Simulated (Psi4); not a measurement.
# GaSiH7O (SMILES [SiH3][OH+][GaH3-]): CCSD/6-31G(d) (spherical functions)

What is the energy change on altering one bond length of GaSiH7O at CCSD/6-31G* (spherical functions)? 

Program for the calculation: Psi4 1.11.

1 further run of the same task is left out (set aside as unsound or not needed). Runs told in other sessions of the task aren't counted.

## 1. The system as given

GaSiH7O: 10 atoms, total charge 0, spin state singlet. SMILES: `[SiH3][OH+][GaH3-]`. The shape is that of a PBE0-D4/def2-TZVP optimisation.

Bond lengths: Si1–O2 1.685 Å, O2–Ga3 2.176 Å, Si1–H4 1.485 Å, Si1–H5 1.480 Å, Si1–H6 1.475 Å, O2–H7 0.960 Å, Ga3–H8 1.571 Å, Ga3–H9 1.583 Å, Ga3–H10 1.578 Å. Some angles: Si1–O2–Ga3 118.1°, Si1–O2–H7 117.7°, Ga3–O2–H7 112.1°, O2–Si1–H4 106.7°, O2–Si1–H5 110.5°, O2–Si1–H6 105.9°, O2–Ga3–H8 100.1°, O2–Ga3–H9 92.2°, O2–Ga3–H10 95.6°, H4–Si1–H5 110.0°.

## 2. A single-point energy at CCSD/6-31G(d) (spherical functions)

Contents of calc.in:

```
memory 2200 mb

molecule molecule1 {
  Si
  O 1 1.685497
  Ga 2 2.176108 1 118.05296
  H 1 1.484657 2 106.72622 3 -179.80058
  H 1 1.479904 4 109.95331 2 119.88182
  H 1 1.474754 5 111.98742 4 -124.69543
  H 2 0.960275 1 117.65245 6 159.7671
  H 3 1.57141 2 100.05588 7 -100.06767
  H 3 1.582853 8 118.89619 2 98.21709
  H 3 1.578095 8 119.62106 9 159.35152
  symmetry c1
  no_reorient
  no_com
}

set {
  basis 6-31G*
  puream true
  e_convergence 1e-09
  d_convergence 1e-08
  scf_type pk
  num_frozen_docc 15
}

result, w = energy("ccsd", return_wfn=True)
print_variables()
```

Launch:

```
$ psi4 -n 1 calc.in calc.out
```

calc.out:

```text
[...]
  Running in c1 symmetry.
[...]
  Nuclear repulsion =  256.165784262817851
[...]
  Multiplicity = 1
[...]
  Nalpha       = 30
  Nbeta        = 30
[...]
    Number of basis functions: 78
[...]
   @RHF iter   1: -2289.24600985245752   -3.29414e+00   3.30988e-02 ADIIS/DIIS
[...]
   @RHF iter  11: -2290.81876474238015   -1.22782e-11   9.87045e-09 DIIS
[...]
    Orbital Energies [Eh]
    ---------------------
    Doubly Occupied:
       1A   -378.801879     2A    -68.817130     3A    -48.179333
       4A    -42.510560     5A    -42.508224     6A    -42.508122
       7A    -20.623846     8A     -6.388290     9A     -6.175325
      10A     -4.482518    11A     -4.477588    12A     -4.477320
      13A     -4.281934    14A     -4.280625    15A     -4.280299
      16A     -1.402278    17A     -1.173627    18A     -1.167701
      19A     -1.167610    20A     -1.164053    21A     -1.163814
      22A     -0.804469    23A     -0.707748    24A     -0.638655
      25A     -0.603751    26A     -0.530844    27A     -0.504769
      28A     -0.490772    29A     -0.399770    30A     -0.395211
[...]
  @RHF Final Energy: -2290.81876474238015
   => Energetics <=
    Nuclear Repulsion Energy =            256.1657842628178514
    One-Electron Energy =               -3703.7529659666738553
    Two-Electron Energy =                1156.7684169614760776
    Total Energy =                      -2290.8187647423801536
[...]
 Multipole Moments:
 ------------------------------------------------------------------------------------
     Multipole            Electronic (a.u.)      Nuclear  (a.u.)        Total (a.u.)
 ------------------------------------------------------------------------------------
 L = 1.  Multiply by 2.5417464519 to convert [e a0] to [Debye]
 Dipole X            :          0.1721930           -0.5210795           -0.3488865
 Dipole Y            :         -6.1777873            7.4401517            1.2623644
 Dipole Z            :          8.5012056           -9.2804123           -0.7792068
 Magnitude           :                                                    1.5239583
[...]
      * MP2 total energy                      = -2291.323925716395024
[...]
      * CCSD total energy                     = -2291.345999984360787
[...]
```

It took 10 s on 1 thread of AMD EPYC 9R45 (Zen 5), shared host; peak memory 0.39 GiB.

## 3. The distorted shape

Contents of gah7osi.xyz:

```xyz
10
GaH7OSi
Si    -0.816792    -0.386419    -1.669154
O     -1.104292    -1.300219    -0.282354
Ga     0.550008    -1.617519     1.095346
H     -2.099192    -0.326519    -2.414854
H      0.223908    -1.025819    -2.504754
H     -0.069600     2.013200    -0.814500
H     -1.655992    -2.081319    -0.369754
H     -0.025492    -0.919919     2.380446
H      1.553508    -0.813019     0.172746
H      0.538208    -3.192119     0.991046
```

Contents of gah7osi_ase.py:

```python
import numpy as np
from ase.calculators.psi4 import Psi4
from ase.io import read

mol = read('gah7osi.xyz')
calc = Psi4(atoms=mol, method='ccsd', basis='6-31G*', memory='2200MB', num_threads=1, charge=0, multiplicity=1, label='calc', reference='rhf')
calc.psi4.set_options({'puream': True, 'e_convergence': 1e-09, 'd_convergence': 1e-08, 'scf_type': 'pk', 'num_frozen_docc': 15})
mol.calc = calc

print(f'energy: {mol.get_potential_energy():.6f} eV')
```

Launch:

```
$ python gah7osi_ase.py
```

calc.dat:

```text
[...]
  Running in c1 symmetry.
[...]
  Nuclear repulsion =  252.604080951678867
[...]
  Multiplicity = 1
[...]
  Nalpha       = 30
  Nbeta        = 30
[...]
    Number of basis functions: 78
[...]
   @RHF iter   1: -2289.09059605698894   -3.38548e+00   3.31150e-02 DIIS/ADIIS
[...]
   @RHF iter  12: -2290.66953847192553   -4.54747e-12   3.18503e-09 DIIS
[...]
    Orbital Energies [Eh]
    ---------------------
    Doubly Occupied:
       1A   -378.805015     2A    -68.883873     3A    -48.182547
       4A    -42.513798     5A    -42.511402     6A    -42.511293
       7A    -20.642603     8A     -6.391498     9A     -6.232653
      10A     -4.485860    11A     -4.480675    12A     -4.480415
      13A     -4.339045    14A     -4.338191    15A     -4.337322
      16A     -1.420336    17A     -1.177053    18A     -1.170926
      19A     -1.170824    20A     -1.167137    21A     -1.166831
      22A     -0.813479    23A     -0.721845    24A     -0.649174
      25A     -0.609546    26A     -0.537670    27A     -0.512860
      28A     -0.404625    29A     -0.398295    30A     -0.351575
[...]
  @RHF Final Energy: -2290.66953847192553
   => Energetics <=
    Nuclear Repulsion Energy =            252.6040809516788670
    One-Electron Energy =               -3695.7305093209279221
    Two-Electron Energy =                1152.4568898973238902
    Total Energy =                      -2290.6695384719250796
[...]
 Multipole Moments:
 ------------------------------------------------------------------------------------
     Multipole            Electronic (a.u.)      Nuclear  (a.u.)        Total (a.u.)
 ------------------------------------------------------------------------------------
 L = 1.  Multiply by 2.5417464519 to convert [e a0] to [Debye]
 Dipole X            :          3.9145098           -5.0593368           -1.1448270
 Dipole Y            :         -5.3235613            4.6774899           -0.6460714
 Dipole Z            :          8.2835645           -9.6131253           -1.3295609
 Magnitude           :                                                    1.8696976
[...]
      * MP2 total energy                      = -2291.191617878625948
[...]
      * CCSD total energy                     = -2291.232017737411297
```

On the terminal:

```text
energy: -62347.598906 eV
```

Run time: 11 s. Hardware: 1 thread of AMD EPYC 9R45 (Zen 5), shared host; peak memory 0.4 GiB.

## 4. Results

At CCSD/6-31G* (spherical functions), 15 core orbitals frozen:

```
                                                          quantity           value
                                         first shape: total energy  -2291.34600 Eh
                  first shape: HOMO energy (Hartree–Fock orbitals)       -10.75 eV
                  first shape: LUMO energy (Hartree–Fock orbitals)         2.29 eV
                first shape: HOMO–LUMO gap (Hartree–Fock orbitals)        13.04 eV
         first shape: correlation energy (15 core orbitals frozen)      -527.2 mEh
                                        first shape: T1 diagnostic           0.012
                                     distorted shape: total energy  -2291.23202 Eh
              distorted shape: HOMO energy (Hartree–Fock orbitals)        -9.57 eV
              distorted shape: LUMO energy (Hartree–Fock orbitals)         0.27 eV
            distorted shape: HOMO–LUMO gap (Hartree–Fock orbitals)         9.84 eV
     distorted shape: correlation energy (15 core orbitals frozen)      -562.5 mEh
                                    distorted shape: T1 diagnostic           0.019
energy change with the Si1–H6 bond stretched from 1.475 to 2.655 Å        3.102 eV
```

In words: With the Si1–H6 bond stretched from 1.475 to 2.655 Å the energy rises by 3.10 eV (299 kJ/mol). The first shape isn't relaxed at this level, so the change isn't measured from a minimum. A restricted reference can't describe the breaking bond well at this length.
